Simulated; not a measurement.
# Na3B2: a trial structure relaxed, part 2 of 3

Aim: relax Na3B2 from this start, anti-A-type sesquioxide type (P-3m1, No. 164), and see where it ends.

DFT PBE, scalar-relativistic, plane waves, PAW. The steps go on from the part before.

## 3. Rough relaxation on the coarse mesh

The input, input.yaml:

```yaml
crystal:
  lattice:
    - [3.7912440823, 0.0, 0.0]
    - [-1.8956220411, 3.2833136872, 0.0]
    - [0.0, 0.0, 5.8985599554]
  atoms:
    - { symbol: Na, position: [0.0, 0.0, 0.0] }
    - { symbol: Na, position: [0.3333333333, 0.6666666667, 0.645] }
    - { symbol: Na, position: [0.6666666667, 0.3333333333, 0.355] }
    - { symbol: B, position: [0.3333333333, 0.6666666667, 0.245] }
    - { symbol: B, position: [0.6666666667, 0.3333333333, 0.755] }
basis:
  ecutwfc: 420
kpoints:
  mp_grid: { grid: [6, 6, 4] }
hamiltonian:
  xc: pbe
scf:
  occupations: { method: gaussian, width: 0.1 }
  lower_state_search: "off"
output:
  forces: true
  stress: true
  eigenvalues: true
relax:
  adjacent_minimum: "off"
  f_tol: 0.04
  max_steps: 70
  cell: { stress_tol: 0.4 }
```

On the command line:

```bash
> dft run input.yaml --threads 1 --pin off --max-ram 2560MiB --backend cpu --events-out ev --progress --plain --runs-dir out
```

Log:

```text
Warning: RAYON_NUM_THREADS=1 ignored (pool sized by the plan → 1); use --threads N
Engine: dft, aarch64-unknown-linux-gnu
Pseudopotentials: kind: paw
Pseudopotential: Na, paw, valence charge 9, recommended cutoff 420 eV (normal), Na.paw
Pseudopotential: B, paw, valence charge 3, recommended cutoff 420 eV (normal), B.paw
Functional definition: PBE
  parameter kappa = 0.804
  parameter beta = 0.06672455060314922
  exchange = pbe_x(kappa = kappa, mu = beta*pi^2/3)
  correlation = pbe_c(beta = beta)
Crystal: 5 atoms, lattice volume = 73.424 Å³
Basis set: ecut = 420 eV, 1435 PW (Γ), exchange–correlation on 54×54×80 points (8 copies of the dense FFT grid, shifted against one another)
Bands: 22, of which v1, the nominal top of the filled ones, is band 17 counted from 1 (16 counted from 0)
Symmetry: 12 space group operations
Space group: P-3m1 (ITA 164), of the structure as read, at distance tolerance 4.2e-5 Å
k-points: 24 of 144
Non-local potential: Na, projectors of the file, l = 0: 3, l = 1: 2, l = 2: 1
Non-local potential: B, projectors of the file, l = 0: 2, l = 1: 2, l = 2: 1
PAW form: soft (Blöchl's): semilocal exchange-correlation on the pseudo side does not see the compensation charge
PAW one-centre angular grid: Na, 110 points (default); XC on 64 Gauss nodes
PAW one-centre angular grid: B, 110 points (default); XC on 64 Gauss nodes
Initial density: superposition of atomic densities (neutral atoms: chi_scale 0, normalization atom), corrected by the library's trained network
Initial wavefunctions: pseudopotential atomic-orbital guess
Functional: x = pbe(κ = 0.804, μ = 0.2195149727645171), c = pbe(β = 0.06672455060314922)
SCF iter   1: F=—  HF=-4762.049571 eV  |F-HF|=—  |Δ(HF+E_count)|=         —  Δρ=5.25e-3  dr2=3.67e-2  ethr=1.77e-3  ⟨swp⟩=5.6  Hψ=2316  notcnv=0
preconditioner: auto → Kerker (q_TF=auto, 2.388 Å⁻¹)  [metal: Δε(μ)=0.053 eV  Ē_g=6.280 eV  σ=0.100 eV  W_gap=0.29  n_scr=22 (ndim 8)  ℏωp=13.0 eV  f_vac=0.000  D(μ)=3.57/eV (n_scr^D=34)]
SCF iter   2: F=—  HF=-4762.045435 eV  |F-HF|=—  |Δ(HF+E_count)|=   4.14e-3  Δρ=3.32e-3  dr2=1.91e-2  ethr=1.11e-4  ⟨swp⟩=1.0  Hψ=720  notcnv=0
SCF iter   3: F=—  HF=-4762.041879 eV  |F-HF|=—  |Δ(HF+E_count)|=   3.56e-3  Δρ=1.02e-3  dr2=1.62e-3  ethr=5.79e-5  ⟨swp⟩=2.0  Hψ=591  notcnv=0
SCF iter   4: F=—  HF=-4762.041648 eV  |F-HF|=—  |Δ(HF+E_count)|=   2.31e-4  Δρ=6.99e-4  dr2=4.04e-4  ethr=4.92e-6  ⟨swp⟩=2.0  Hψ=877  notcnv=0
SCF iter   5: F=—  HF=-4762.041471 eV  |F-HF|=—  |Δ(HF+E_count)|=   1.77e-4  Δρ=2.61e-4  dr2=3.57e-5  ethr=1.22e-6  ⟨swp⟩=2.3  Hψ=830  notcnv=0
SCF iter   6: F=—  HF=-4762.041339 eV  |F-HF|=—  |Δ(HF+E_count)|=   1.32e-4  Δρ=5.46e-5  dr2=1.61e-6  ethr=1.08e-7  ⟨swp⟩=2.0  Hψ=897  notcnv=0
SCF iter   7: F=-4762.041339 eV  HF=-4762.041339 eV  |F-HF|=5.29e-9  |Δ(HF+E_count)|=   4.99e-8  Δρ=9.59e-6  dr2=7.91e-8  ethr=3.03e-10  ⟨swp⟩=6.4  Hψ=2628  notcnv=0
SCF 1 converged in 7 iterations: F = -4762.041339 eV  dr2 = 7.91e-8
relax step   1: F+E_penalty+E_count = -4762.04133863 eV  Δ(F+E_penalty+E_count) = +0.000e0 eV  max|allowed force component| = 1.916e0 eV/Å  Δτ_max = 0.0000 Å  P = +20.831 GPa  Ω = 73.424 Å³  (7 SCF iters, dr2 threshold 1.00e-7 eV, accepted)
Crystal: 5 atoms, lattice volume = 83.246 Å³
Basis set: ecut = 420 eV, 1665 PW (Γ), exchange–correlation on 54×54×80 points (8 copies of the dense FFT grid, shifted against one another)
Initial density: handed on by an earlier stage of this run
Initial wavefunctions: those handed on with the density
iter 1 solved again at ethr=2.22e-4 eV; its pass at ethr=3.10e-3 eV (dr2=7.32e-2 eV) is discarded
SCF iter   1: F=—  HF=-4763.345027 eV  |F-HF|=—  |Δ(HF+E_count)|=         —  Δρ=5.89e-3  dr2=7.28e-2  ethr=2.22e-4  ⟨swp⟩=1.0  Hψ=2711  notcnv=0
preconditioner: auto → Kerker (q_TF=auto, 2.338 Å⁻¹)  [metal: Δε(μ)=0.069 eV  Ē_g=5.953 eV  σ=0.100 eV  W_gap=0.35  n_scr=22 (ndim 8)  ℏωp=12.2 eV  f_vac=0.000  D(μ)=2.39/eV (n_scr^D=22)]
SCF iter   2: F=—  HF=-4763.331450 eV  |F-HF|=—  |Δ(HF+E_count)|=   1.36e-2  Δρ=3.76e-3  dr2=3.47e-2  ethr=2.21e-4  ⟨swp⟩=1.0  Hψ=528  notcnv=0
SCF iter   3: F=—  HF=-4763.321887 eV  |F-HF|=—  |Δ(HF+E_count)|=   9.56e-3  Δρ=9.19e-4  dr2=1.97e-3  ethr=1.05e-4  ⟨swp⟩=2.0  Hψ=672  notcnv=0
SCF iter   4: F=—  HF=-4763.321453 eV  |F-HF|=—  |Δ(HF+E_count)|=   4.33e-4  Δρ=2.33e-4  dr2=2.30e-4  ethr=5.95e-6  ⟨swp⟩=1.6  Hψ=554  notcnv=0
SCF iter   5: F=—  HF=-4763.321348 eV  |F-HF|=—  |Δ(HF+E_count)|=   1.05e-4  Δρ=1.23e-4  dr2=1.72e-5  ethr=6.97e-7  ⟨swp⟩=2.0  Hψ=584  notcnv=0
SCF iter   6: F=—  HF=-4763.321348 eV  |F-HF|=—  |Δ(HF+E_count)|=   3.92e-7  Δρ=5.41e-5  dr2=1.81e-6  ethr=5.23e-8  ⟨swp⟩=2.0  Hψ=921  notcnv=0
SCF iter   7: F=-4763.321347 eV  HF=-4763.321347 eV  |F-HF|=6.43e-8  |Δ(HF+E_count)|=   6.68e-7  Δρ=1.39e-5  dr2=2.08e-7  ethr=1.52e-9  ⟨swp⟩=5.8  Hψ=2305  notcnv=0
SCF 2 converged in 7 iterations: F = -4763.321347 eV  dr2 = 2.08e-7
relax step   2: F+E_penalty+E_count = -4763.32134746 eV  Δ(F+E_penalty+E_count) = -1.280e0 eV  max|allowed force component| = 1.363e0 eV/Å  Δτ_max = 0.1031 Å  P = +9.922 GPa  Ω = 83.246 Å³  energy of the carried Pulay correction = -2.471e-3 eV  (7 SCF iters, dr2 threshold 5.00e-7 eV, accepted)
Crystal: 5 atoms, lattice volume = 89.950 Å³
Basis set: ecut = 420 eV, 1737 PW (Γ), exchange–correlation on 54×54×80 points (8 copies of the dense FFT grid, shifted against one another)
iter 1 solved again at ethr=1.68e-4 eV; its pass at ethr=3.10e-3 eV (dr2=5.54e-2 eV) is discarded
SCF iter   1: F=—  HF=-4764.163649 eV  |F-HF|=—  |Δ(HF+E_count)|=         —  Δρ=4.56e-3  dr2=5.52e-2  ethr=1.68e-4  ⟨swp⟩=1.0  Hψ=2682  notcnv=0
preconditioner: auto → Kerker (q_TF=auto, 2.308 Å⁻¹)  [metal: Δε(μ)=0.024 eV  Ē_g=5.780 eV  σ=0.100 eV  W_gap=0.13  n_scr=22 (ndim 8)  ℏωp=11.7 eV  f_vac=0.000  D(μ)=2.72/eV (n_scr^D=22)]
SCF iter   2: F=—  HF=-4764.160177 eV  |F-HF|=—  |Δ(HF+E_count)|=   3.47e-3  Δρ=3.19e-3  dr2=3.39e-2  ethr=1.67e-4  ⟨swp⟩=1.0  Hψ=528  notcnv=0
SCF iter   3: F=—  HF=-4764.154205 eV  |F-HF|=—  |Δ(HF+E_count)|=   5.97e-3  Δρ=8.79e-4  dr2=4.21e-3  ethr=1.03e-4  ⟨swp⟩=1.8  Hψ=558  notcnv=0
SCF iter   4: F=—  HF=-4764.153148 eV  |F-HF|=—  |Δ(HF+E_count)|=   1.06e-3  Δρ=3.07e-4  dr2=1.50e-4  ethr=1.28e-5  ⟨swp⟩=2.0  Hψ=584  notcnv=0
SCF iter   5: F=—  HF=-4764.153273 eV  |F-HF|=—  |Δ(HF+E_count)|=   1.26e-4  Δρ=1.15e-4  dr2=1.96e-5  ethr=4.53e-7  ⟨swp⟩=3.0  Hψ=934  notcnv=0
SCF iter   6: F=—  HF=-4764.153272 eV  |F-HF|=—  |Δ(HF+E_count)|=   1.37e-6  Δρ=3.79e-5  dr2=1.49e-6  ethr=5.95e-8  ⟨swp⟩=2.0  Hψ=849  notcnv=0
SCF iter   7: F=-4764.153272 eV  HF=-4764.153272 eV  |F-HF|=7.29e-8  |Δ(HF+E_count)|=   2.13e-7  Δρ=1.08e-5  dr2=1.36e-7  ethr=1.52e-9  ⟨swp⟩=5.7  Hψ=2035  notcnv=0
SCF 3 converged in 7 iterations: F = -4764.153272 eV  dr2 = 1.36e-7
relax step   3: F+E_penalty+E_count = -4764.15327212 eV  Δ(F+E_penalty+E_count) = -8.319e-1 eV  max|allowed force component| = 1.137e0 eV/Å  Δτ_max = 0.1949 Å  P = +3.828 GPa  Ω = 89.950 Å³  energy of the carried Pulay correction = -3.988e-3 eV  (7 SCF iters, dr2 threshold 5.00e-7 eV, accepted)
[... from here on, the SCF cycles and remarks between the steps are left out ...]
relax step   4: F+E_penalty+E_count = -4764.71338440 eV  Δ(F+E_penalty+E_count) = -5.601e-1 eV  max|allowed force component| = 1.058e0 eV/Å  Δτ_max = 0.1950 Å  P = +1.066 GPa  Ω = 92.409 Å³  energy of the carried Pulay correction = -4.514e-3 eV  (7 SCF iters, dr2 threshold 5.00e-7 eV, accepted)
relax step   5: F+E_penalty+E_count = -4765.15527001 eV  Δ(F+E_penalty+E_count) = -4.419e-1 eV  max|allowed force component| = 8.619e-1 eV/Å  Δτ_max = 0.1950 Å  P = -0.104 GPa  Ω = 92.564 Å³  energy of the carried Pulay correction = -4.546e-3 eV  (7 SCF iters, dr2 threshold 5.00e-7 eV, accepted)
relax step   6: F+E_penalty+E_count = -4765.41595696 eV  Δ(F+E_penalty+E_count) = -2.607e-1 eV  max|allowed force component| = 4.479e-1 eV/Å  Δτ_max = 0.1935 Å  P = -0.484 GPa  Ω = 91.601 Å³  energy of the carried Pulay correction = -4.343e-3 eV  (7 SCF iters, dr2 threshold 5.00e-7 eV, accepted)
relax step   7: F+E_penalty+E_count = -4765.51493859 eV  Δ(F+E_penalty+E_count) = -9.898e-2 eV  max|allowed force component| = 4.540e-1 eV/Å  Δτ_max = 0.1943 Å  P = +0.081 GPa  Ω = 89.956 Å³  energy of the carried Pulay correction = -3.989e-3 eV  (7 SCF iters, dr2 threshold 5.00e-7 eV, accepted)
relax step   8: F+E_penalty+E_count = -4765.66024294 eV  Δ(F+E_penalty+E_count) = -1.453e-1 eV  max|allowed force component| = 1.633e-1 eV/Å  Δτ_max = 0.0328 Å  P = +0.512 GPa  Ω = 89.090 Å³  energy of the carried Pulay correction = -3.800e-3 eV  (7 SCF iters, dr2 threshold 5.00e-7 eV, accepted)
relax step   9: F+E_penalty+E_count = -4765.79636116 eV  Δ(F+E_penalty+E_count) = -1.361e-1 eV  max|allowed force component| = 8.702e-2 eV/Å  Δτ_max = 0.0969 Å  P = +1.156 GPa  Ω = 88.948 Å³  energy of the carried Pulay correction = -3.769e-3 eV  (7 SCF iters, dr2 threshold 5.00e-7 eV, accepted)
relax step  10: F+E_penalty+E_count = -4765.94712262 eV  Δ(F+E_penalty+E_count) = -1.508e-1 eV  max|allowed force component| = 2.260e-2 eV/Å  Δτ_max = 0.0718 Å  P = +1.918 GPa  Ω = 89.288 Å³  energy of the carried Pulay correction = -3.843e-3 eV  (6 SCF iters, dr2 threshold 5.00e-7 eV, accepted)
relax step  11: F+E_penalty+E_count = -4766.07300359 eV  Δ(F+E_penalty+E_count) = -1.259e-1 eV  max|allowed force component| = 9.936e-2 eV/Å  Δτ_max = 0.0577 Å  P = +2.352 GPa  Ω = 90.274 Å³  energy of the carried Pulay correction = -4.058e-3 eV  (7 SCF iters, dr2 threshold 5.00e-7 eV, accepted)
relax step  12: F+E_penalty+E_count = -4766.17212654 eV  Δ(F+E_penalty+E_count) = -9.912e-2 eV  max|allowed force component| = 9.206e-2 eV/Å  Δτ_max = 0.0135 Å  P = +0.557 GPa  Ω = 94.532 Å³  energy of the carried Pulay correction = -4.956e-3 eV  (6 SCF iters, dr2 threshold 5.00e-7 eV, accepted)
relax step  13: F+E_penalty+E_count = -4766.19754142 eV  Δ(F+E_penalty+E_count) = -2.541e-2 eV  max|allowed force component| = 1.124e-1 eV/Å  Δτ_max = 0.0599 Å  P = +0.526 GPa  Ω = 95.828 Å³  energy of the carried Pulay correction = -5.220e-3 eV  (6 SCF iters, dr2 threshold 5.00e-7 eV, accepted)
relax step  14: F+E_penalty+E_count = -4766.20362592 eV  Δ(F+E_penalty+E_count) = -6.085e-3 eV  max|allowed force component| = 1.270e-2 eV/Å  Δτ_max = 0.0192 Å  P = +0.022 GPa  Ω = 96.476 Å³  energy of the carried Pulay correction = -5.351e-3 eV  (6 SCF iters, dr2 threshold 5.00e-7 eV, accepted)
relax step  15: F+E_penalty+E_count = -4766.33044621 eV  Δ(F+E_penalty+E_count) = -1.268e-1 eV  max|allowed force component| = 2.077e-2 eV/Å  Δτ_max = 0.0000 Å  P = +1.562 GPa  Ω = 96.476 Å³  stress off target by 3.60e0 GPa  SCF on the basis re-selected at this cell (its energy is not comparable with the rows above)  (8 SCF iters)
relax step  16: F+E_penalty+E_count = -4766.39931803 eV  Δ(F+E_penalty+E_count) = -6.887e-2 eV  max|allowed force component| = 2.101e-2 eV/Å  Δτ_max = 0.0332 Å  P = +0.845 GPa  Ω = 100.427 Å³  energy of the carried Pulay correction = -1.238e-3 eV  (7 SCF iters, dr2 threshold 5.00e-7 eV, accepted)
relax step  17: F+E_penalty+E_count = -4766.43467580 eV  Δ(F+E_penalty+E_count) = -3.536e-2 eV  max|allowed force component| = 3.898e-2 eV/Å  Δτ_max = 0.0347 Å  P = +0.389 GPa  Ω = 104.001 Å³  energy of the carried Pulay correction = -2.691e-3 eV  (7 SCF iters, dr2 threshold 5.00e-7 eV, accepted)
relax step  18: F+E_penalty+E_count = -4766.43883325 eV  Δ(F+E_penalty+E_count) = -4.157e-3 eV  max|allowed force component| = 9.544e-2 eV/Å  Δτ_max = 0.0177 Å  P = +0.047 GPa  Ω = 106.395 Å³  energy of the carried Pulay correction = -3.884e-3 eV  (7 SCF iters, dr2 threshold 5.00e-7 eV, accepted)
relax step  19: F+E_penalty+E_count = -4766.44038535 eV  Δ(F+E_penalty+E_count) = -1.552e-3 eV  max|allowed force component| = 8.853e-3 eV/Å  Δτ_max = 0.0108 Å  P = +0.027 GPa  Ω = 106.281 Å³  energy of the carried Pulay correction = -3.827e-3 eV  (5 SCF iters, dr2 threshold 5.00e-7 eV, accepted)
Basis set: ecut = 420 eV, 2067 PW (Γ), exchange–correlation on 54×54×120 points (8 copies of the dense FFT grid, shifted against one another)
iter 1 solved again at ethr=1.97e-7 eV; its pass at ethr=3.10e-3 eV (dr2=6.51e-5 eV) is discarded
SCF iter   1: F=—  HF=-4766.441293 eV  |F-HF|=—  |Δ(HF+E_count)|=         —  Δρ=5.38e-4  dr2=1.48e-5  ethr=1.97e-7  ⟨swp⟩=3.0  Hψ=3416  notcnv=0
preconditioner: auto → Kerker (q_TF=auto, 2.245 Å⁻¹)  [metal: Δε(μ)=0.055 eV  Ē_g=6.397 eV  σ=0.100 eV  W_gap=0.30  n_scr=22 (ndim 8)  ℏωp=10.8 eV  f_vac=0.000  D(μ)=1.31/eV (n_scr^D=2)]
SCF iter   2: F=—  HF=-4766.445039 eV  |F-HF|=—  |Δ(HF+E_count)|=   3.75e-3  Δρ=2.74e-4  dr2=2.90e-6  ethr=4.49e-8  ⟨swp⟩=2.3  Hψ=819  notcnv=0
SCF iter   3: F=—  HF=-4766.446188 eV  |F-HF|=—  |Δ(HF+E_count)|=   1.15e-3  Δρ=3.64e-5  dr2=3.94e-7  ethr=8.78e-9  ⟨swp⟩=2.0  Hψ=931  notcnv=0
SCF iter   4: F=—  HF=-4766.446205 eV  |F-HF|=—  |Δ(HF+E_count)|=   1.71e-5  Δρ=5.18e-6  dr2=2.04e-7  ethr=1.19e-9  ⟨swp⟩=2.0  Hψ=757  notcnv=0
SCF iter   5: F=—  HF=-4766.446205 eV  |F-HF|=—  |Δ(HF+E_count)|=   8.38e-9  Δρ=3.62e-6  dr2=3.49e-8  ethr=6.18e-10  ⟨swp⟩=2.1  Hψ=740  notcnv=0
SCF iter   6: F=—  HF=-4766.446205 eV  |F-HF|=—  |Δ(HF+E_count)|=   1.75e-8  Δρ=1.22e-6  dr2=3.63e-9  ethr=1.06e-10  ⟨swp⟩=2.0  Hψ=802  notcnv=0
SCF iter   7: F=-4766.446205 eV  HF=-4766.446205 eV  |F-HF|=4.55e-12  |Δ(HF+E_count)|=   6.56e-9  Δρ=3.11e-7  dr2=2.71e-10  ethr=9.70e-12  ⟨swp⟩=4.0  Hψ=1509  notcnv=0
SCF 20 converged in 7 iterations: F = -4766.446205 eV  dr2 = 2.71e-10
relax step  20: F+E_penalty+E_count = -4766.44620530 eV  Δ(F+E_penalty+E_count) = -5.820e-3 eV  max|allowed force component| = 8.747e-3 eV/Å  Δτ_max = 0.0000 Å  P = +0.050 GPa  Ω = 106.281 Å³  stress off target by 1.07e-1 GPa  SCF on the basis re-selected at this cell (its energy is not comparable with the rows above)  (7 SCF iters)
basis re-selected at this cell: Δ(F+E_penalty+E_count) = -5.820e-3 eV, ΔP = +0.024 GPa vs the last step (what re-selecting the basis moved, of the pressure what is left beyond the Pulay correction that the steps carried, after the strain that the cell walked since its last selection, with what the two solves' SCF thresholds leave and, on support functions, any second-order correction that the steps lacked; it is no measure of the basis error at this ecutwfc). The dense FFT grid was sized anew with the basis: this SCF ran on 27×27×60 points, the steps before it on 27×27×54, so part of this shift can come from that change (see relax.cell in the input reference). This SCF's stress stands 1.07e-1 GPa from its target on what of the cell is left free (relax.cell.stress_tol is 4.00e-1 GPa) and its largest allowed force component is 8.75e-3 eV/Å (relax.f_tol is 4.00e-2 eV/Å): within both
SCF converged after 7 iterations
Free energy (F): -4766.446205 eV
Harris-Foulkes:  -4766.446205 eV  (|F-HF|=4.55e-12)
Internal energy: -4766.439644 eV  (E = F + TS)
E sigma→0 (E₀):  -4766.442925 eV
Entropy (-TS):   -0.006561 eV (-1.312 meV/atom)
Fermi energy:    3.212897 eV
--- Per-component energies (eV) ---
  E_band       = -674.371325
  E_kinetic    = 445.870204
  E_local      = -4511.585064  (includes V_loc(G=0)·N_el)
  E_nonlocal   = 371.775172
  E_hartree    = 1681.464324
  E_xc         = -176.308291
  E_vxc        = -220.242211  (∫ρ·V_xc dr)
  E_paw        = -945.764319  (= ΣΔE_a)
  E_vpaw       = -123.117559  (= ΣTr[D̂ρ^β])
  E_aug_tail   = -0.000118  (compensation charges beyond the density's cutoff)
  E_ewald      = -1631.891552
  E_smearing   = -0.006561  (= −TS)
  E_closure    = -0.000000  (closes the sum)
  Σ components = -4766.446205   (vs F -4766.446205, Δ=0.00e0)
--- Forces (eV/Å), atoms counted from 1 ---
  atom   1  Na     0.00000000    -0.00000000     0.00000000
  atom   2  Na    -0.00000000     0.00000000     0.00874702
  atom   3  Na     0.00000000    -0.00000000    -0.00874702
  atom   4  B     -0.00000000    -0.00000000    -0.00585424
  atom   5  B      0.00000000     0.00000000     0.00585424
  max |Σ_I F_I| component: 4.39e-17 eV/Å
--- Stress (GPa, compression-positive) ---
        0.022071       0.000000      -0.000000
        0.000000       0.022071       0.000000
       -0.000000       0.000000       0.107184
  P = ⅓ Tr σ = 0.0504 GPa (0.504 kbar)
--- Band table (eV; the first three rows and the last of 24) ---
  k-point 0: bands = ["-49.6292", "-49.6285", "-47.8939", "-21.5563", "-21.5563", "-21.5541", "-21.5541", "-21.5300", "-21.5155", "-19.8887", "-19.8887", "-19.8494", "-5.6504", "0.1661", "0.9829", "2.4549", "2.4549", "4.6336", "5.5189", "6.7139", "7.6436", "7.6436"]
  k-point 1: bands = ["-49.6292", "-49.6285", "-47.8939", "-21.5563", "-21.5563", "-21.5541", "-21.5541", "-21.5300", "-21.5155", "-19.8887", "-19.8887", "-19.8494", "-5.6482", "-0.0902", "1.5049", "2.4550", "2.4550", "4.4249", "4.6786", "7.6445", "7.6445", "7.7741"]
  k-point 2: bands = ["-49.6292", "-49.6285", "-47.8939", "-21.5563", "-21.5563", "-21.5541", "-21.5541", "-21.5301", "-21.5154", "-19.8887", "-19.8887", "-19.8494", "-5.6460", "-0.2480", "2.0977", "2.4550", "2.4550", "3.6147", "4.6531", "7.6455", "7.6455", "7.9999"]
  k-point 23: bands = ["-49.6280", "-49.6280", "-47.8922", "-21.5714", "-21.5695", "-21.5695", "-21.5668", "-21.5192", "-21.5192", "-19.9336", "-19.9336", "-19.8424", "-2.6573", "-2.6573", "0.2403", "3.1428", "3.1428", "4.8612", "5.9699", "5.9699", "7.1847", "8.2830"]
--- Relaxed structure (18 steps of the walk, 18 accepted, 2 SCFs on fresh bases) ---
  F+E_penalty+E_count = -4766.44620530 eV   max|allowed force component| = 8.747e-3 eV/Å   (the final SCF, on the basis selected at the relaxed cell)
  cell:  # Å, volume = 106.2812 Å³
    - [3.8496262540273034, -2.9312041416447494e-11, -7.94843458657148e-33]
    - [-1.9248131269882665, 3.3338741310778275, 9.61192977946108e-33]
    - [-1.2366473100267616e-32, 1.012829972380236e-32, 8.28110927836644]
  atoms:
    - { symbol: Na, position: [-1.1178223005187737e-34, -6.35462921063687e-35, -2.3527416713141407e-19] }
    - { symbol: Na, position: [0.33333333333333326, 0.6666666666666666, 0.6869763020594012] }
    - { symbol: Na, position: [0.6666666666666665, 0.3333333333333333, 0.31302369794059887] }
    - { symbol: B, position: [0.33333333333333326, 0.6666666666666666, 0.007316628752824243] }
    - { symbol: B, position: [0.6666666666666665, 0.3333333333333333, 0.9926833712471754] }
```

Wall time 54 s (1 thread of Arm Neoverse V1, shared host); peak memory 0.35 GiB.

Step by step:

```
step  E - E(step 1) (eV/cell)  largest force component (eV/Å)  pressure (GPa)  volume (Å³)
   1                   0.0000                          1.9155           20.83        73.42
   2                  -1.2800                          1.3632            9.92        83.25
   3                  -2.1119                          1.1374            3.83        89.95
   4                  -2.6720                          1.0577            1.07        92.41
   5                  -3.1139                          0.8619           -0.10        92.56
   6                  -3.3746                          0.4479           -0.48        91.60
   7                  -3.4736                          0.4540            0.08        89.96
   8                  -3.6189                          0.1633            0.51        89.09
   9                  -3.7550                          0.0870            1.16        88.95
  10                  -3.9058                          0.0226            1.92        89.29
  11                  -4.0317                          0.0994            2.35        90.27
  12                  -4.1308                          0.0921            0.56        94.53
  13                  -4.1562                          0.1124            0.53        95.83
  14                  -4.1623                          0.0127            0.02        96.48
  15                  -4.2891                          0.0208            1.56        96.48
  16                  -4.3580                          0.0210            0.85       100.43
  17                  -4.3933                          0.0390            0.39       104.00
  18                  -4.3975                          0.0954            0.05       106.39
  19                  -4.3990                          0.0089            0.03       106.28
  20                  -4.4049                          0.0087            0.05       106.28
```

Step 1 is the start. Steps 15, 20 each repeat the geometry before them on a plane-wave basis chosen anew, so the energy can jump there without any move.

|  | before | after | change |
| --- | --- | --- | --- |
| a (Å) | 3.791 | 3.850 | +1.5 % |
| b (Å) | 3.791 | 3.850 | +1.5 % |
| c (Å) | 5.899 | 8.281 | +40.4 % |
| volume (Å³/atom) | 14.68 | 21.26 | +44.7 % |
| shortest distance (Å) | 2.283 | 2.223 | -2.6 % |
| space group (0.01 Å) | P-3m1 | P-3m1 | same |

Forces and stress were held to the start's 12 operations: a distortion of lower symmetry was not tested.

(Part 2 of 3 ends here.)
